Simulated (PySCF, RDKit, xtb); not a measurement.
# Which structure has the formula SiH4SeO?

Task: start from the formula SiH4SeO, draw up candidate structures, narrow them down in stages, and characterise the one that lies lowest at 298.15 K.

Plan: many cheap relaxations first (GFN2-xTB), then density-functional screening, relaxation at PBE0-D4/def2-SVP, vibrations (at GFN2-xTB) and a final energy. The numbers are computed, not measured.

1 further run of the same task is left out (it didn't finish).

## (1) Drawing up candidates

A program enumerates the bonding patterns with one Lewis structure each (two rings at most, one unusual centre or charged pair), with their diastereomers. O–O, O–halogen and N–halogen bonds and N–N–N chains are not drawn. That gives 8 candidates.

```
label             SMILES     spin
 c115       O[SiH2][SeH]  singlet
 c153       [SiH3]O[SeH]  singlet
 c274      O[SeH]=[SiH2]  singlet
 c406     O[SiH-][SeH2+]  singlet
 c717      O=[SeH][SiH3]  singlet
 c725        O[Se][SiH3]  singlet
 c755  [SiH2-][OH+][SeH]  singlet
 c831  [OH2+][SiH-][SeH]  singlet
```

Candidates are built by distance geometry, with a force field where one applies, in up to four conformers (letters a to d). 10 starts with atoms placed at random are added, to find patterns that the rules miss.

## (2) Search with GFN2-xTB

All 18 starts are relaxed the same way. One of them, c022 (atoms placed at random), in full:

File start.xyz:

```xyz
7
c022
O      0.724390    -0.839500     1.248480
Se     0.293750    -0.228190    -1.435350
Si    -0.485100     0.051620     1.334400
H      1.627780    -1.255080    -0.610080
H     -1.814830    -0.094430    -0.140370
H     -0.024000     1.295370     0.171800
H     -1.237260     0.374910    -1.283060
```

Run with:

```bash
xtb start.xyz --gfn 2 --opt
```

The program printed, cut to the lines that bear on the results:

```text
* xtb version 6.7.1
[...]
          :  # basis functions                  28          :
[...]
          :  # electrons                        20          :
[...]
          :  Hamiltonian                  GFN2-xTB          :
[...]
          :  net charge                          0          :
          :  unpaired electrons                  0          :
[...]
   *** convergence criteria satisfied after 15 iterations ***
[...]
   *** GEOMETRY OPTIMIZATION CONVERGED AFTER 58 ITERATIONS ***
[...]
   *** convergence criteria satisfied after 3 iterations ***
[...]
         ::                     SUMMARY                     ::
         :::::::::::::::::::::::::::::::::::::::::::::::::::::
         :: total energy             -11.058795613905 Eh    ::
         :: gradient norm              0.000569010993 Eh/a0 ::
         :: HOMO-LUMO gap              2.536478479924 eV    ::
         ::.................................................::
         :: SCC energy               -11.129478095792 Eh    ::
         :: -> isotropic ES            0.036527948330 Eh    ::
         :: -> anisotropic ES          0.004199332669 Eh    ::
         :: -> anisotropic XC         -0.011360052536 Eh    ::
         :: -> dispersion             -0.003040335761 Eh    ::
         :: repulsion energy           0.070682481887 Eh    ::
         :: add. restraining           0.000000000000 Eh    ::
         :: total charge              -0.000000000000 e     ::
         :::::::::::::::::::::::::::::::::::::::::::::::::::::
[...]
        10        2.0000           -0.3642494              -9.9117 (HOMO)
        11                         -0.2710356              -7.3753 (LUMO)
[...]
          | TOTAL ENERGY              -11.058795613905 Eh   |
          | GRADIENT NORM               0.000569010993 Eh/α |
          | HOMO-LUMO GAP               2.536478479924 eV   |
           -------------------------------------------------
[...]
```

## (3) What the search left

18 of the 18 relaxations converged; the search merged 3 into others by its test of bonds and energy. 15 distinct structures remain:

```
label             start              SMILES after     spin  energy (kcal/mol)           note
c115a             drawn              O[SiH2][SeH]  singlet                0.0               
c755a             drawn              O[SiH2][SeH]  singlet                0.3  bonds changed
 c022            random           O=[SiH2].[SeH2]  singlet               14.8     fell apart
 c351  random and drawn              [SiH3]O[SeH]  singlet               25.7               
c725a             drawn               O[Se][SiH3]  singlet               37.1               
c406a             drawn         [OH][SiH][SeH2] ‡  singlet               48.1               
 c543            random        [OH][SiH].[SeH2] ‡  singlet               56.0     fell apart
c831a             drawn        [OH2].[SiH][SeH] ‡  singlet               59.8  loosely bound
c717a             drawn             O=[SeH][SiH3]  singlet               60.4               
 c465            random        [OH][SiH].[SeH2] ‡  singlet               60.8     fell apart
 c486            random        [OH][SiH].[SeH2] ‡  singlet               61.1     fell apart
 c439            random    [H][H].[OH][Se][SiH] ‡  singlet               83.7     fell apart
c274a             drawn         [OH][SeH][SiH2] ‡  singlet               85.4               
 c561            random  [H][H].[O]1[SiH][SeH]1 ‡  singlet               86.5     fell apart
 c032            random     [H].[OH2].[Si][SeH] ‡  singlet              124.8     fell apart
```

‡ marks the bonded skeleton alone, with all bonds drawn single: no Lewis structure was assigned that passes a check against the bond lengths.

## (4) Second filter: single points

A choice of the minima (the low ones first, few conformers of a pattern, up to a cap) and the lowest that fell apart get a single point at r2SCAN-D4/def2-SVP on the tight-binding geometry, and one at HF/STO-3G for comparison. Some singlets are also tried as triplets at the same geometry (label ending in t). The first, c115a:

File run.py:

```python
from pyscf import gto, dft

mol = gto.Mole()
mol.atom = [
    ('O', (2.165643, -0.753467, -1.368445)),
    ('Se', (0.022354, -1.666591, 0.797532)),
    ('Si', (0.637615, -1.267062, -1.382337)),
    ('H', (2.504017, -0.144955, -0.715815)),
    ('H', (0.691682, -2.508154, -2.129547)),
    ('H', (-0.284892, -0.258244, -1.889585)),
    ('H', (-1.375627, -1.796747, 0.534103)),
]
mol.max_memory = 3720
mol.verbose = 3
mol.charge = 0
mol.basis = 'def2-svp'
mol.build()

ks = dft.RKS(mol)
ks.xc = 'r2scan'
ks = ks.density_fit(auxbasis='def2-universal-jkfit')
ks.conv_tol = 1e-09
ks.max_cycle = 100
ks.disp = 'd4'
ks.grids.level = 3
ks.kernel()
if not ks.converged:
    ks = ks.newton().run(ks.mo_coeff, ks.mo_occ)

etot = ks.e_tot
print('E = %.10f Eh' % etot)
```

Run with:

```bash
OMP_NUM_THREADS=2 python run.py
```

The program printed:

```text
converged SCF energy = -2768.21562330466
E = -2768.2156233047 Eh
```

Run time: 9.3 s. Hardware: 2 threads of Arm Neoverse V1, shared host; peak memory 0.38 GiB.

Relative energies in kcal/mol, each column from its lowest structure that stays in one piece:

```
 label           SMILES     spin  GFN2-xTB  HF/STO-3G  r2SCAN-D4/def2-SVP
 c755a     O[SiH2][SeH]  singlet       0.3        0.0                 0.0
 c115a     O[SiH2][SeH]  singlet       0.0        1.5                 2.2
  c351     [SiH3]O[SeH]  singlet      25.7       37.5                47.3
 c725a      O[Se][SiH3]  singlet      37.1       25.7                52.1
  c022  O=[SiH2].[SeH2]  singlet      14.8       93.3                59.1
 c351t     [SiH3]O[SeH]  triplet         –          –               109.6
c755at     O[SiH2][SeH]  triplet         –          –               128.3
```

(Part 1 of 4 ends here.)
